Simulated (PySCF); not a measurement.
# CH3BrGaN: NMR shifts at several levels of theory, part 2 of 2

PySCF 2.14.0. Atoms count from 0.

### Step 6. NMR shieldings: PBE0/cc-pVDZ

What the job is given:

```
{"job": {"kind": "nmr", "xc": "PBE0", "basis": "cc-pVDZ", "pop": true}, "charge": 0, "multiplicity": 1}
C      2.004482    -0.236393    -0.003624
N      0.859834    -0.231018     0.084140
Ga    -1.315602    -0.045630     0.125485
Br    -1.469576     1.882666    -1.196604
H      3.083449    -0.249143    -0.080828
H     -1.476027     0.220783     1.658426
H     -1.652763    -1.368780    -0.637352
```

Level: GIAO PBE0/cc-pVDZ NMR shielding, non-relativistic, gas phase.

The log of the run:

```text
coarse grid: 32464 points
cycle   1  E = -4592.9271164226  dE = -1.302e+00  |g| = 3.684e-01  |ddm| = 5.003e+00
cycle   2  E = -4592.8597249908  dE =  6.739e-02  |g| = 6.925e-01  |ddm| = 1.796e+00
cycle   3  E = -4592.9664698859  dE = -1.067e-01  |g| = 1.335e-01  |ddm| = 9.012e-01
cycle   4  E = -4592.9705958767  dE = -4.126e-03  |g| = 3.458e-02  |ddm| = 3.344e-01
cycle   5  E = -4592.9709149790  dE = -3.191e-04  |g| = 4.162e-03  |ddm| = 8.093e-02
cycle   6  E = -4592.9709210769  dE = -6.098e-06  |g| = 8.781e-04  |ddm| = 1.098e-02
final grid: 64680 points
cycle   7  E = -4592.9709296708  dE = -8.136e-08  |g| = 7.581e-04  |ddm| = 3.713e-03
cycle   8  E = -4592.9709295920  dE =  7.874e-08  |g| = 9.670e-04  |ddm| = 3.673e-03
cycle   9  E = -4592.9709298335  dE = -2.414e-07  |g| = 3.706e-04  |ddm| = 2.114e-03
cycle  10  E = -4592.9709298641  dE = -3.061e-08  |g| = 3.449e-05  |ddm| = 4.266e-04
cycle  11  E = -4592.9709298644  dE = -2.892e-10  |g| = 2.342e-06  |ddm| = 9.026e-05
converged SCF energy = -4592.9709298644

GIAO shielding tensors (ppm)
atom      isotropic    diamagn.    paramagn.     s11        s22        s33       span
  0 C       91.527     268.575    -177.048      4.138      7.211    263.232    259.094
  1 N       29.194     325.266    -296.072   -136.696   -128.349    352.627    489.323
  2 Ga    1680.644    2636.857    -956.213   1607.773   1681.340   1752.818    145.045
  3 Br    2777.635    3121.566    -343.932   2478.692   2886.092   2968.121    489.430
  4 H       27.663      29.162      -1.499     22.613     22.844     37.534     14.921
  5 H       26.216      27.263      -1.048     19.916     21.013     37.718     17.801
  6 H       26.216      27.256      -1.040     19.916     21.016     37.717     17.801
```

It took 10 s on 1 thread of Arm Neoverse V1, shared host; peak memory 0.56 GiB.

Key values: δ C0 105.2, N1 243.9, Ga2 212, Br3 -151, H5 5.07, H4 3.63 ppm (means over like atoms).

### Step 7. Nuclear shieldings: PBE0/cc-pVTZ

Same as in step 6 but for these lines:

```diff
@@ -1,2 +1,2 @@
-{"job": {"kind": "nmr", "xc": "PBE0", "basis": "cc-pVDZ", "pop": true}, "charge": 0, "multiplicity": 1}
+{"job": {"kind": "nmr", "xc": "PBE0", "basis": "cc-pVTZ", "pop": true}, "charge": 0, "multiplicity": 1}
 C      2.004482    -0.236393    -0.003624
```

Method: GIAO PBE0/cc-pVTZ NMR shielding, non-relativistic, gas phase.

The log of the run:

```text
coarse grid: 32464 points
cycle   1  E = -4593.0857885034  dE = -1.323e+00  |g| = 5.371e-01  |ddm| = 7.208e+00
cycle   2  E = -4593.0140498408  dE =  7.174e-02  |g| = 8.125e-01  |ddm| = 5.250e+00
cycle   3  E = -4593.1289682134  dE = -1.149e-01  |g| = 2.513e-01  |ddm| = 2.753e+00
cycle   4  E = -4593.1406868525  dE = -1.172e-02  |g| = 5.837e-02  |ddm| = 7.292e-01
cycle   5  E = -4593.1413386213  dE = -6.518e-04  |g| = 6.602e-03  |ddm| = 1.826e-01
cycle   6  E = -4593.1413459147  dE = -7.293e-06  |g| = 2.381e-03  |ddm| = 1.929e-02
final grid: 64680 points
cycle   7  E = -4593.1413287024  dE =  1.431e-07  |g| = 2.581e-03  |ddm| = 1.258e-02
cycle   8  E = -4593.1413282525  dE =  4.499e-07  |g| = 2.961e-03  |ddm| = 1.370e-02
cycle   9  E = -4593.1413304447  dE = -2.192e-06  |g| = 3.519e-04  |ddm| = 8.635e-03
cycle  10  E = -4593.1413304609  dE = -1.620e-08  |g| = 1.269e-04  |ddm| = 1.356e-03
cycle  11  E = -4593.1413304642  dE = -3.258e-09  |g| = 1.282e-05  |ddm| = 1.895e-04
cycle  12  E = -4593.1413304642  dE = -3.092e-11  |g| = 1.784e-06  |ddm| = 4.694e-05
converged SCF energy = -4593.1413304642

GIAO shielding tensors (ppm)
atom      isotropic    diamagn.    paramagn.     s11        s22        s33       span
  0 C       75.103     268.016    -192.913    -20.072    -16.754    262.136    282.207
  1 N        9.069     318.480    -309.412   -166.738   -158.401    352.345    519.084
  2 Ga    1575.429    2636.305   -1060.877   1472.915   1581.582   1671.789    198.874
  3 Br    2752.339    3121.714    -369.375   2444.955   2886.786   2925.277    480.322
  4 H       27.633      28.501      -0.868     22.590     22.779     37.531     14.940
  5 H       26.250      27.122      -0.872     20.114     21.222     37.414     17.300
  6 H       26.251      27.116      -0.865     20.115     21.224     37.413     17.298
```

Wall time 25 s (1 thread of Arm Neoverse V1, shared host); peak memory 0.87 GiB.

In short: δ C0 112.2, N1 257.7, Ga2 226, Br3 -134, H5 5.04, H4 3.66 ppm (means over like atoms).

### Step 8. NMR shieldings: PBE0/aug-cc-pVDZ

Same as in step 7 but for these lines:

```diff
@@ -1,2 +1,2 @@
-{"job": {"kind": "nmr", "xc": "PBE0", "basis": "cc-pVTZ", "pop": true}, "charge": 0, "multiplicity": 1}
+{"job": {"kind": "nmr", "xc": "PBE0", "basis": "aug-cc-pVDZ", "pop": true}, "charge": 0, "multiplicity": 1}
 C      2.004482    -0.236393    -0.003624
```

Level: GIAO PBE0/aug-cc-pVDZ NMR shielding, non-relativistic, gas phase.

The log of the run:

```text
coarse grid: 32464 points
cycle   1  E = -4592.9343105537  dE = -1.306e+00  |g| = 3.743e-01  |ddm| = 5.861e+00
cycle   2  E = -4592.8629167190  dE =  7.139e-02  |g| = 7.073e-01  |ddm| = 1.962e+00
cycle   3  E = -4592.9738210524  dE = -1.109e-01  |g| = 1.354e-01  |ddm| = 9.565e-01
cycle   4  E = -4592.9779178232  dE = -4.097e-03  |g| = 3.718e-02  |ddm| = 3.543e-01
cycle   5  E = -4592.9782759687  dE = -3.581e-04  |g| = 4.797e-03  |ddm| = 8.376e-02
cycle   6  E = -4592.9782835086  dE = -7.540e-06  |g| = 1.061e-03  |ddm| = 1.372e-02
final grid: 64680 points
cycle   7  E = -4592.9782914056  dE = -7.371e-08  |g| = 9.871e-04  |ddm| = 5.382e-03
cycle   8  E = -4592.9782912744  dE =  1.311e-07  |g| = 1.232e-03  |ddm| = 4.709e-03
cycle   9  E = -4592.9782917004  dE = -4.260e-07  |g| = 4.275e-04  |ddm| = 2.734e-03
cycle  10  E = -4592.9782917407  dE = -4.034e-08  |g| = 4.794e-05  |ddm| = 5.106e-04
cycle  11  E = -4592.9782917412  dE = -5.020e-10  |g| = 2.570e-06  |ddm| = 1.319e-04
converged SCF energy = -4592.9782917412

GIAO shielding tensors (ppm)
atom      isotropic    diamagn.    paramagn.     s11        s22        s33       span
  0 C       84.995     269.765    -184.770     -5.443     -2.446    262.874    268.317
  1 N       28.801     325.280    -296.479   -136.891   -128.964    352.258    489.149
  2 Ga    1659.560    2637.661    -978.101   1595.120   1645.269   1738.291    143.171
  3 Br    2784.203    3120.161    -335.958   2491.362   2889.799   2971.449    480.087
  4 H       27.573      33.676      -6.103     22.523     22.746     37.451     14.928
  5 H       26.049      25.819       0.229     19.827     20.950     37.368     17.541
  6 H       26.049      25.813       0.236     19.828     20.952     37.367     17.540
```

Run time: 16 s. Hardware: 1 thread of Arm Neoverse V1, shared host; peak memory 0.79 GiB.

Key values: δ C0 110.1, N1 241.0, Ga2 215, Br3 -141, H5 5.35, H4 3.82 ppm (means over like atoms).

### Step 9. Nuclear shieldings: PBE0/pcSseg-0

Same as in step 8 but for these lines:

```diff
@@ -1,2 +1,2 @@
-{"job": {"kind": "nmr", "xc": "PBE0", "basis": "aug-cc-pVDZ", "pop": true}, "charge": 0, "multiplicity": 1}
+{"job": {"kind": "nmr", "xc": "PBE0", "basis": "pcSseg-0", "pop": true}, "charge": 0, "multiplicity": 1}
 C      2.004482    -0.236393    -0.003624
```

Method: GIAO PBE0/pcSseg-0 NMR shielding, non-relativistic, gas phase.

The log of the run:

```text
coarse grid: 32464 points
cycle   1  E = -4587.6637795088  dE = -2.453e+00  |g| = 3.790e-01  |ddm| = 2.767e+00
cycle   2  E = -4587.5991430209  dE =  6.464e-02  |g| = 6.899e-01  |ddm| = 1.114e+00
cycle   3  E = -4587.7008141974  dE = -1.017e-01  |g| = 1.413e-01  |ddm| = 5.420e-01
cycle   4  E = -4587.7050893489  dE = -4.275e-03  |g| = 4.281e-02  |ddm| = 2.194e-01
cycle   5  E = -4587.7055510802  dE = -4.617e-04  |g| = 2.890e-03  |ddm| = 6.347e-02
cycle   6  E = -4587.7055534483  dE = -2.368e-06  |g| = 7.677e-04  |ddm| = 7.134e-03
final grid: 64680 points
cycle   7  E = -4587.7055406996  dE = -9.033e-08  |g| = 6.091e-04  |ddm| = 2.357e-03
cycle   8  E = -4587.7055406498  dE =  4.975e-08  |g| = 7.944e-04  |ddm| = 1.928e-03
cycle   9  E = -4587.7055407795  dE = -1.297e-07  |g| = 3.460e-04  |ddm| = 9.368e-04
cycle  10  E = -4587.7055408052  dE = -2.568e-08  |g| = 1.864e-05  |ddm| = 2.685e-04
cycle  11  E = -4587.7055408053  dE = -9.459e-11  |g| = 1.670e-06  |ddm| = 3.267e-05
converged SCF energy = -4587.7055408053

GIAO shielding tensors (ppm)
atom      isotropic    diamagn.    paramagn.     s11        s22        s33       span
  0 C       69.753     269.269    -199.516    -27.745    -24.338    261.340    289.085
  1 N        8.332     333.751    -325.418   -168.471   -160.233    353.702    522.173
  2 Ga    1668.753    2630.041    -961.289   1584.615   1660.299   1761.344    176.729
  3 Br    2847.502    3119.637    -272.135   2548.147   2799.017   3195.343    647.196
  4 H       28.640      26.778       1.862     24.045     24.268     37.606     13.560
  5 H       27.142      28.180      -1.038     20.798     22.502     38.126     17.328
  6 H       27.142      28.175      -1.033     20.795     22.507     38.124     17.329
```

Wall time 6.4 s (1 thread of Arm Neoverse V1, shared host); peak memory 0.52 GiB.

In short: δ C0 123.8, N1 257.7, Ga2 245, Br3 -289, H5 5.69, H4 4.19 ppm (means over like atoms).

### Step 10. Run by run: NMR shifts

Shifts (ppm), means over like atoms, with basis size and wall time:

| run | C0 | H5 | H4 | N1 | Ga2 | Br3 | functions | time |
| --- | --- | --- | --- | --- | --- | --- | --- | --- |
| PBE0/6-31G* | 100.8 | 5.44 | 3.83 | 223.6 | 227 | -219 | 98 | 9.7 s |
| PBE0/def2-SVP | 103.9 | 5.02 | 3.43 | 242.8 | 192 | -165 | 107 | 9.5 s |
| PBE0/def2-TZVP | 113.0 | 5.17 | 3.73 | 260.9 | 228 | -146 | 176 | 21 s |
| PBE0/cc-pVDZ | 105.2 | 5.07 | 3.63 | 243.9 | 212 | -151 | 97 | 10 s |
| PBE0/cc-pVTZ | 112.2 | 5.04 | 3.66 | 257.7 | 226 | -134 | 188 | 25 s |
| PBE0/aug-cc-pVDZ | 110.1 | 5.35 | 3.82 | 241.0 | 215 | -141 | 145 | 16 s |
| PBE0/pcSseg-0 | 123.8 | 5.69 | 4.19 | 257.7 | 245 | -289 | 74 | 6.4 s |

### Step 11. What came out

This closing draws on all 2 parts.

```
                                                            quantity                 value
                                                         point group                    Cs
                                rotational constants (main isotopes)  4.02, 1.53, 1.13 GHz
                                ¹³C shifts against TMS (PBE0/6-31G*)             100.8 ppm
¹H shifts against TMS (PBE0/6-31G*, means over atoms taken as alike)        5.44, 3.83 ppm
                                ¹⁵N shifts against NH3 (PBE0/6-31G*)             223.6 ppm
                             ⁷¹Ga shifts against GaH4- (PBE0/6-31G*)               227 ppm
                               ⁷⁹Br shifts against HBr (PBE0/6-31G*)              -219 ppm
                                           range of the shift of Br3      -289 to -134 ppm
```

What this shows: Single values in the summary come from the first sound run of each kind (PBE0/6-31G*), which need not be the best level. The start of the PBE0/def2-SVP relaxation was shaken at random by about 0.01 Å, so part of the energy gained, and of the first lengths quoted, undoes that. The optimisation took 45 steps and gained 0.112 eV; among the close pairs (by a distance rule), Ga2–Br3 changed most, from 2.274 to 2.343 Å. No frequency check was run at this level, so the end point may be a saddle. In ppm, Br3 moves most: its shift spreads over 154 ppm, from -289 (PBE0/pcSseg-0) to -134 (PBE0/cc-pVTZ). Part of that comes from the computed reference. Spin-orbit coupling is left out, which matters for shieldings and couplings at and beside the heavy atoms. The geometry optimisation behind these runs did not converge, so the values belong to an unrelaxed structure.
